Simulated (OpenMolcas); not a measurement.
# GeNH4Cl (SMILES [NH2][GeH2][Cl]), step by step

Wanted: a single-point energy (HF/ANO-R0), then the energy (CASSCF(2,2)/ANO-R1), then the energy along one coordinate (CASPT2(2,2)/ANO-R1), then the energy along one coordinate (SC-NEVPT2(2,2)/ANO-R1), then an energy scan (MC-PDFT[tPBE](2,2)/ANO-R1) of GeNH4Cl. 

The results are computed with OpenMolcas 26.06.

**1. Starting point**

GeNH4Cl has 7 atoms, charge 0, and is taken as a singlet. As SMILES, `[NH2][GeH2][Cl]`. The shape is that of a PBE0-D4/def2-TZVP optimisation. This is one conformer, not always the lowest.

Bond lengths: N1–Ge2 1.818 Å, Ge2–Cl3 2.176 Å, N1–H4 1.010 Å, N1–H5 1.010 Å, Ge2–H6 1.530 Å, Ge2–H7 1.530 Å. Angles: N1–Ge2–Cl3 112.8°, N1–Ge2–H6 108.7°, N1–Ge2–H7 108.7°, Cl3–Ge2–H6 105.8°, Cl3–Ge2–H7 105.8°, Ge2–N1–H4 115.0°, Ge2–N1–H5 115.0°, H6–Ge2–H7 115.1°, H4–N1–H5 109.1°.

**2. A single-point energy at HF/ANO-R0 (sfX2C) (run 1)**

File mol.xyz:

```xyz
7

N     -0.792900     0.515500    -0.722700
Ge     0.579900     0.003300     0.353200
Cl     0.394500    -2.054600     1.034500
H     -1.700900     0.526800    -0.279600
H     -0.858900     0.014700    -1.597700
H      0.559300     0.864900     1.617200
H      1.880200     0.061300    -0.450600
```

File step1.input:

```
* ClGeH4N Hartree-Fock
&GATEWAY
COORD=mol.xyz
BASIS=ANO-R0
GROUP=NoSym
&SEWARD
&SCF
PRORBITALS=0
&LOCALISATION
OCCUPIED
FREEZE
PIPEK-MEZEY
&LOCALISATION
FILEORB=$Project.LocOrb
VIRTUAL
PIPEK-MEZEY
```

Started as:

```sh
$ export MOLCAS_MEM=1860
$ pymolcas step1.input > step1.log
```

What it wrote, cut to the lines that bear on the results:

```text
--- Start Module: gateway ---
[...]
--- Stop Module: gateway /rc=_RC_ALL_IS_WELL_ ---
[...]
      Basis functions           36
[...]
       Convergence after  11 Iterations
[...]
::    Total SCF energy                              -2614.4002806855
[...]
      Total spin, S                                     0.0000000000
[...]
      Total electronic charge=   60.000000
      Total            charge=   -0.000000
[...]
      Dipole Moment (debye):
      Origin of the operator (angstrom)=    0.3580   -0.4956    0.4053
                   X= -1.8522E+00               Y= -3.3640E-03               Z= -1.1823E+00           Total=  2.1974E+00
      Quadrupole Moment (debye*angstrom):
[...]
--- Start Module: localisation ---
[...]
--- Stop Module: localisation /rc=_RC_ALL_IS_WELL_ ---
--- Start Module: localisation ---
[...]
--- Stop Module: localisation /rc=_RC_ALL_IS_WELL_ ---
[...]
```

Run time: 5.4 s. Hardware: 1 thread of AMD EPYC 7R43 (Zen 3), shared host; peak memory 0.41 GiB.

**3. A single-point energy at CASSCF(2,2)/ANO-R1 (sfX2C, RICD fitting) (run 2)**

mol.xyz is that of step 2.

File step2.input:

```
&GATEWAY
  Coord = mol.xyz
  Basis = ANO-R0
  Group = NoSym

&SEWARD

&RASSCF
  FileOrb = $CurrDir/step1.LocOrb
  Alter = 2
  1 29 30
  1 31 32
  Spin = 1
  Nactel = 2 0 0
  Inactive = 29
  Ras2 = 2
  OrbListing = Nothing
>>> COPY $Project.RunFile RUNFIL1
>>> COPY $Project.RasOrb INPORB

&GATEWAY
  Coord = mol.xyz
  Basis = ANO-R1
  Group = NoSym
  RICD

&SEWARD
>>> COPY $Project.RunFile RUNFIL2

&EXPBAS

&RASSCF
  FileOrb = $Project.ExpOrb
  Spin = 1
  Nactel = 2 0 0
  Inactive = 29
  Ras2 = 2
  OrbListing = Nothing
```

Started as:

```sh
$ export MOLCAS_MEM=1860
$ pymolcas step2.input > step2.log
```

What it wrote, cut to the lines that bear on the results:

```text
--- Start Module: gateway ---
[...]
      Basis functions           36
[...]
      Number of active orbitals                  2
[...]
      Spin quantum number                      0.0
[...]
      Active orbitals                            2
[...]
      Number of CSFs                             3
[...]
      Number of root(s) required                 1
[...]
      Convergence after 12 iterations
[...]
      printout of CI-coefficients larger than  0.05 for root  1
      energy=   -2614.411889
      conf/sym  11     Coeff  Weight
             1  20   0.99247 0.98499
             3  02  -0.12250 0.01501
      Natural orbitals and occupation numbers for root  1
      sym 1:   1.969985   0.030015
      ************************************************************************************************************************
      *                                                    Final results                                                     *
[...]
::    RASSCF root number  1 Total energy:  -2614.41188944
[...]
      Basis functions           91
[...]
      Convergence after 28 iterations
[...]
::    RASSCF root number  1 Total energy:  -2614.96862583
[...]
      Total electronic charge=   60.000000
      Total            charge=   -0.000000
[...]
```

It took 27 s on 1 thread of AMD EPYC 7R43 (Zen 3), shared host; peak memory 0.41 GiB.

**4. The energy along one coordinate at CASPT2(2,2)/ANO-R1 (sfX2C, RICD fitting, ipea shift 0.25 Eh, pt2 variant SS) (run 3)**

File step3.inp:

```
>>> EXPORT MOLCAS_PRINT=2
>>> COPY $CurrDir/step2.RasOrb $Project.RasOrb
>>> ForEach K in (1, 2, 3, 4, 5, 6, 7, 8, 9)

&GATEWAY
 COORD=$CurrDir/point$K.xyz
 BASIS=ANO-R1
 GROUP=NoSym
 RICD

&SEWARD

&RASSCF
 FILEORB=$Project.RasOrb
 SPIN=1
 NACTEL=2 0 0
 INACTIVE=29
 RAS2=2
 ORBLISTING=Nothing

&CASPT2
 IMAGINARY=0.2
 FROZEN=15
>>> EndDo
```

Started as:

```sh
$ export MOLCAS_MEM=1860
$ pymolcas step3.inp > step3.log
```

What it wrote:

```text
--- Start Module: gateway ---

                                              &GATEWAY

                       available to each process: 1.9 GB of memory, 1 thread

++    Symmetry information:
      ---------------------

                    Character Table for C1

                             E
                    a        1  x, y, xy, Rz, z, xz, Ry, yz, Rx, I
--

++    Basis set information:
      ----------------------

      Basis set label: N.ANO-R...3S2P1D.

      Electronic valence basis set:
      ------------------
      Associated Effective Charge   7.000000 au
      Associated Actual Charge      7.000000 au
      Nuclear Model: Finite nucleus - Gaussian distribution
        Gaussian exponent, Xi/bohr**(-2):  6.28656E+08

      Shell  nPrim  nBasis  Cartesian Spherical Contaminant
         s      13       3        X
         p       8       2        X
         d       4       1                 X

      Basis set label: GE.ANO-R...5S4P3D1F.

      Electronic valence basis set:
      ------------------
      Associated Effective Charge  32.000000 au
      Associated Actual Charge     32.000000 au
      Nuclear Model: Finite nucleus - Gaussian distribution
        Gaussian exponent, Xi/bohr**(-2):  2.52356E+08

      Shell  nPrim  nBasis  Cartesian Spherical Contaminant
         s      20       5        X
         p      15       4        X
         d       9       3                 X
         f       6       1                 X

      Basis set label: CL.ANO-R...4S3P1D.

      Electronic valence basis set:
      ------------------
      Associated Effective Charge  17.000000 au
      Associated Actual Charge     17.000000 au
      Nuclear Model: Finite nucleus - Gaussian distribution
        Gaussian exponent, Xi/bohr**(-2):  3.84638E+08

      Shell  nPrim  nBasis  Cartesian Spherical Contaminant
         s      17       4        X
         p      11       3        X
         d       7       1                 X

      Basis set label: H.ANO-R...2S1P.

      Electronic valence basis set:
      ------------------
      Associated Effective Charge   1.000000 au
      Associated Actual Charge      1.000000 au
      Nuclear Model: Finite nucleus - Gaussian distribution
        Gaussian exponent, Xi/bohr**(-2):  2.12482E+09

      Shell  nPrim  nBasis  Cartesian Spherical Contaminant
         s       7       2        X
         p       4       1        X
--

++    Molecular structure info:
      -------------------------

                    ************************************************
                    **** Cartesian Coordinates / bohr, angstrom ****
                    ************************************************

     Center  Label                x              y              z                     x              y              z
        1      N1              -1.533414       0.585099      -1.236903             -0.811448       0.309621      -0.654541
        2      GE2              1.060802      -0.382819       0.796253              0.561352      -0.202579       0.421359
        3      CL3              0.745497      -3.882631       1.954922              0.394500      -2.054600       1.034500
        4      H4              -3.249286       0.606453      -0.399566             -1.719448       0.320921      -0.211441
        5      H5              -1.658136      -0.361276      -2.890414             -0.877448      -0.191179      -1.529541
        6      H6               1.021873       1.245369       3.184867              0.540752       0.659021       1.685359
        7      H7               3.518012      -0.273215      -0.722709              1.861652      -0.144579      -0.382441

                    ***************************************
                    *    InterNuclear Distances / bohr    *
                    ***************************************

               1 N1            2 GE2           3 CL3           4 H4            5 H5            6 H6
    1 N1       0.000000
    2 GE2      3.435192        0.000000
    3 CL3      5.944897        3.700083        0.000000
    4 H4       1.909399        4.580993        6.453974        0.000000
    5 H5       1.909261        4.580895        6.454043        3.110077        0.000000
    6 H6       5.149515        2.891018        5.280676        5.612412        6.831749        0.000000
    7 H7       5.149564        2.890872        5.280571        6.831878        5.612416        4.879135

               7 H7
    7 H7       0.000000

                    *******************************************
                    *    InterNuclear Distances / angstrom    *
                    *******************************************

               1 N1            2 GE2           3 CL3           4 H4            5 H5            6 H6
    1 N1       0.000000
    2 GE2      1.817825        0.000000
    3 CL3      3.145904        1.958000        0.000000
    4 H4       1.010410        2.424157        3.415296        0.000000
    5 H5       1.010337        2.424105        3.415332        1.645782        0.000000
    6 H6       2.725006        1.529861        2.794413        2.969961        3.615206        0.000000
    7 H7       2.725032        1.529784        2.794358        3.615274        2.969963        2.581927

               7 H7
    7 H7       0.000000

                    **************************************
                    *    Valence Bond Angles / degree    *
                    **************************************
                          Atom centers                 Phi
                      4 H4       1 N1       5 H5       109.06
                      6 H6       2 GE2      7 H7       115.10
--

[... 140 lines left out ...]
      Convergence after 14 iterations
[... 12 lines left out ...]
      conf/sym  11     Coeff  Weight
[... 14 lines left out ...]
      RASSCF energy for state  1                  -2614.94737810
[... 42 lines left out ...]
      Dipole Moment (debye):
[... 121 lines left out ...]
      Imaginary shift                            0.20
[... 50 lines left out ...]
      Total energy:           -2615.7395691016
[... 293 lines left out ...]
                                         RASSCF iterations: Energy and convergence statistics
[... 22 lines left out ...]
      energy=   -2614.968629
[... 11 lines left out ...]
++    Final optimization conditions:
[... 17 lines left out ...]
      Von Neumann Entropy (Root   1) =  0.06997
[... 108 lines left out ...]
 ###    WARNING: User changed nr of frozen orbitals.                         ###
[... 88 lines left out ...]
      Reference energy:       -2614.9686286151
[... 231 lines left out ...]
      Nuclear repulsion energy =  261.20348563
[... 90 lines left out ...]
      printout of CI-coefficients larger than  0.05 for root  1
[... 9 lines left out ...]
      *                                                    Final results                                                     *
[... 19 lines left out ...]
::    RASSCF root number  1 Total energy:  -2614.96022344
[... 97 lines left out ...]
      Spin density orbitals for root   1 are written to the SPDORB.1 file
[... 98 lines left out ...]
  FINAL CASPT2 RESULT:
[... 31 lines left out ...]
::    CASPT2 Root  1     Total energy:  -2615.74572680
[... 289 lines left out ...]
      Note: transformation to natural orbitals
[... 8 lines left out ...]
      Natural orbitals and occupation numbers for root  1
[... 20 lines left out ...]
      Final state energy(ies):
[... 100 lines left out ...]
      Natural orbitals for root   1 are written to the RASORB.1 file
[... 72 lines left out ...]
 Compute H0 matrices for state    1
[... 33 lines left out ...]
      Reference weight:           0.84376
[... 304 lines left out ...]
      Convergence after 14 iterations
[... 12 lines left out ...]
      conf/sym  11     Coeff  Weight
[... 14 lines left out ...]
      RASSCF energy for state  1                  -2614.88866520
[... 42 lines left out ...]
      Dipole Moment (debye):
[... 122 lines left out ...]
      Imaginary shift                            0.20
[... 49 lines left out ...]
      Total energy:           -2615.6706341748
[... 295 lines left out ...]
                                         RASSCF iterations: Energy and convergence statistics
[... 22 lines left out ...]
      energy=   -2614.853194
[... 11 lines left out ...]
++    Final optimization conditions:
[... 17 lines left out ...]
      Von Neumann Entropy (Root   1) =  0.61705
[... 107 lines left out ...]
 ###    WARNING: User changed nr of frozen orbitals.                         ###
[... 86 lines left out ...]
      Reference energy:       -2614.8531937202
[... 230 lines left out ...]
      Nuclear repulsion energy =  197.46694263
[... 90 lines left out ...]
      printout of CI-coefficients larger than  0.05 for root  1
[... 9 lines left out ...]
      *                                                    Final results                                                     *
[... 19 lines left out ...]
::    RASSCF root number  1 Total energy:  -2614.83738078
[... 96 lines left out ...]
      Spin density orbitals for root   1 are written to the SPDORB.1 file
[... 95 lines left out ...]
  FINAL CASPT2 RESULT:
[... 30 lines left out ...]
::    CASPT2 Root  1     Total energy:  -2615.61251594
[... 289 lines left out ...]
      Note: transformation to natural orbitals
[... 8 lines left out ...]
      Natural orbitals and occupation numbers for root  1
[... 20 lines left out ...]
      Final state energy(ies):
[... 98 lines left out ...]
      Natural orbitals for root   1 are written to the RASORB.1 file
[... 72 lines left out ...]
 Compute H0 matrices for state    1
[... 31 lines left out ...]
      Reference weight:           0.84647
[... 304 lines left out ...]
      Convergence after  8 iterations
[... 12 lines left out ...]
      conf/sym  11     Coeff  Weight
[... 14 lines left out ...]
      RASSCF energy for state  1                  -2614.83328302
[... 42 lines left out ...]
      Dipole Moment (debye):
[... 47 lines left out ...]
      NBO located      1.000 non-bonded electrons on atom GE2
      NBO located      1.000 non-bonded electrons on atom GE2
      NBO located      1.000 non-bonded electrons on atom GE2
      NBO located      1.000 non-bonded electrons on atom GE2
      NBO located      1.000 non-bonded electrons on atom GE2
      NBO located      1.013 non-bonded electrons on atom CL3
      NBO located      1.001 non-bonded electrons on atom CL3
      NBO located      1.000 non-bonded electrons on atom CL3
      NBO located      1.000 non-bonded electrons on atom CL3
      NBO located      1.000 non-bonded electrons on atom CL3
      NBO located      1.000 non-bonded electrons on atom CL3
      NBO located      1.000 non-bonded electrons on atom CL3
      The remaining    9.731 electrons are to be considered as diffuse
--

--

      Average orbitals are written to the RASORB file
      Natural orbitals for root   1 are written to the RASORB.1 file
      Spin density orbitals for root   1 are written to the SPDORB.1 file

--- Stop Module: rasscf /rc=_RC_ALL_IS_WELL_ ---
--- Module rasscf spent 4 seconds ---

--- Start Module: caspt2 ---

                                              &CASPT2

                       available to each process: 1.9 GB of memory, 1 thread

 ###############################################################################
 ###    WARNING: User changed nr of frozen orbitals.                         ###
 ###############################################################################

++    Wave function specifications:
      -----------------------------

      Number of closed shell electrons          28
      Number of electrons in active shells       2
      Max number of holes in RAS1 space          0
      Max number of electrons in RAS3 space      0
      Number of inactive orbitals               14
      Number of active orbitals                  2
      Number of secondary orbitals              60
      Spin quantum number                      0.0
      State symmetry                             1
      Number of CSFs                             3
      Number of CASSCF root(s) available         1
      CASPT2 state passed to geometry opt.       1
      A file JOBMIX will be created
      This is a CASSCF or RASSCF reference function
--

++    Orbital specifications:
      -----------------------

      Symmetry species                           1
                                                 a
      Frozen orbitals                           15
      Inactive orbitals                         14
      Active orbitals                            2
      Secondary orbitals                        60
      Deleted orbitals                           0
      Number of basis functions                 91
--

++    CASPT2 specifications:
      ----------------------

      Type of calculation                        SS-CASPT2
      Fock operator                              state-specific
      IPEA shift                                 0.25
      Real shift                                 0.00
      Imaginary shift                            0.20
      The input orbitals will be transformed to quasi-canonical
--

--------------------------------------------------------------------------------
 Estimated memory requirements:
  POLY3 :                   250070
  RHS:                      657404
  SIGMA :                   634300
  PRPCTL:                        0
 Available workspace:    232485766

++ CASPT2 computation for group   1

********************************************************************************
 Multi-State initialization phase begins for group   1
--------------------------------------------------------------------------------
********************************************************************************
 Compute H0 matrices for state    1
--------------------------------------------------------------------------------
--------------------------------------------------------------------------------
 H0 matrices have been computed.

********************************************************************************
  CASPT2 EQUATION SOLUTION
--------------------------------------------------------------------------------

  Total nr of CASPT2 parameters:
   Before reduction:      492518
   After  reduction:      482983

 Variance of |WF0>:       6.0665124328

 The contributions to the second order correlation energy in atomic units.
-----------------------------------------------------------------------------------------------------------------------------
  IT.      VJTU        VJTI        ATVX        AIVX        VJAI        BVAT        BJAT        BJAI        TOTAL       RNORM
-----------------------------------------------------------------------------------------------------------------------------
   1     0.000000   -0.000002   -0.000000   -0.011547   -0.025426   -0.000005   -0.057496   -0.675380   -0.769855    0.000600
   2     0.000000   -0.000002   -0.000000   -0.011574   -0.025432   -0.000005   -0.057507   -0.675386   -0.769906    0.000048
   3     0.000000   -0.000002   -0.000000   -0.011575   -0.025433   -0.000005   -0.057507   -0.675386   -0.769907    0.000003
-----------------------------------------------------------------------------------------------------------------------------

  FINAL CASPT2 RESULT:

      Reference energy:       -2614.8332830171
      E2 (Non-variational):      -0.7699070428
      Shift correction:          -0.0026622614
      E2 (Variational):          -0.7725693042
      Total energy:           -2615.6058523212
      Residual norm:              0.0000001877
      Reference weight:           0.84670

      Contributions to the CASPT2 correlation energy
      Active & Virtual Only:         -0.0000046522
      One Inactive Excited:          -0.0690817136
      Two Inactive Excited:          -0.7008206769

++ Denominators, etc.
--------------------------------------------------------------------------------------------------------------
 Report on small energy denominators, large coefficients, and large energy contributions.
CASE  SYMM ACTIVE-MIX  NON-ACTIVE INDICES          DENOMINATOR     RHS VALUE       COEFFICIENT     CONTRIBUTION
VJTU     1  Mu1.0001  In1.026                       0.28679182     -0.00001638      0.00003882     -0.00000000
VJTU     1  Mu1.0001  In1.027                       0.28678583      0.00000001     -0.00000002     -0.00000000
VJTU     1  Mu1.0001  In1.028                       0.27554679     -0.00000000     -0.00000001      0.00000000
[... 33 lines of this table left out ...]
BJAIM    1  Se1.051 In1.026 Se1.051 In1.027         2.46864344     -0.08732331      0.03514233     -0.00306874
--

   (Skipping property calculation,
    use PROP keyword to activate)
--

  Total CASPT2 energies:
::    CASPT2 Root  1     Total energy:  -2615.60585232

  A NEW JOBIPH FILE NAMED 'JOBMIX' IS PREPARED.
********************************************************************************
--- Stop Module: caspt2 /rc=_RC_ALL_IS_WELL_ ---
--- Module caspt2 spent 1 second ---

>>> END FOREACH

.##################.
.# Happy landing! #.
.##################.

    Timing: Wall=150.98 User=135.13 System=14.82
```

It took 2.5 min on 1 thread of AMD EPYC 7R43 (Zen 3), shared host; peak memory 0.16 GiB.

The scan, from its lowest point:

| Cl3–Ge2 (Å) | energy (kJ/mol) |
| --- | --- |
| 1.958 | 45.4 |
| 2.176 | 0.0 |
| 2.393 | 29.2 |
| 2.720 | 114.4 |
| 3.155 | 226.4 |
| 3.699 | 324.7 |
| 4.351 | 378.9 |
| 5.222 | 393.9 |
| 6.527 | 396.4 |

(Continued in part 2 of 3.)
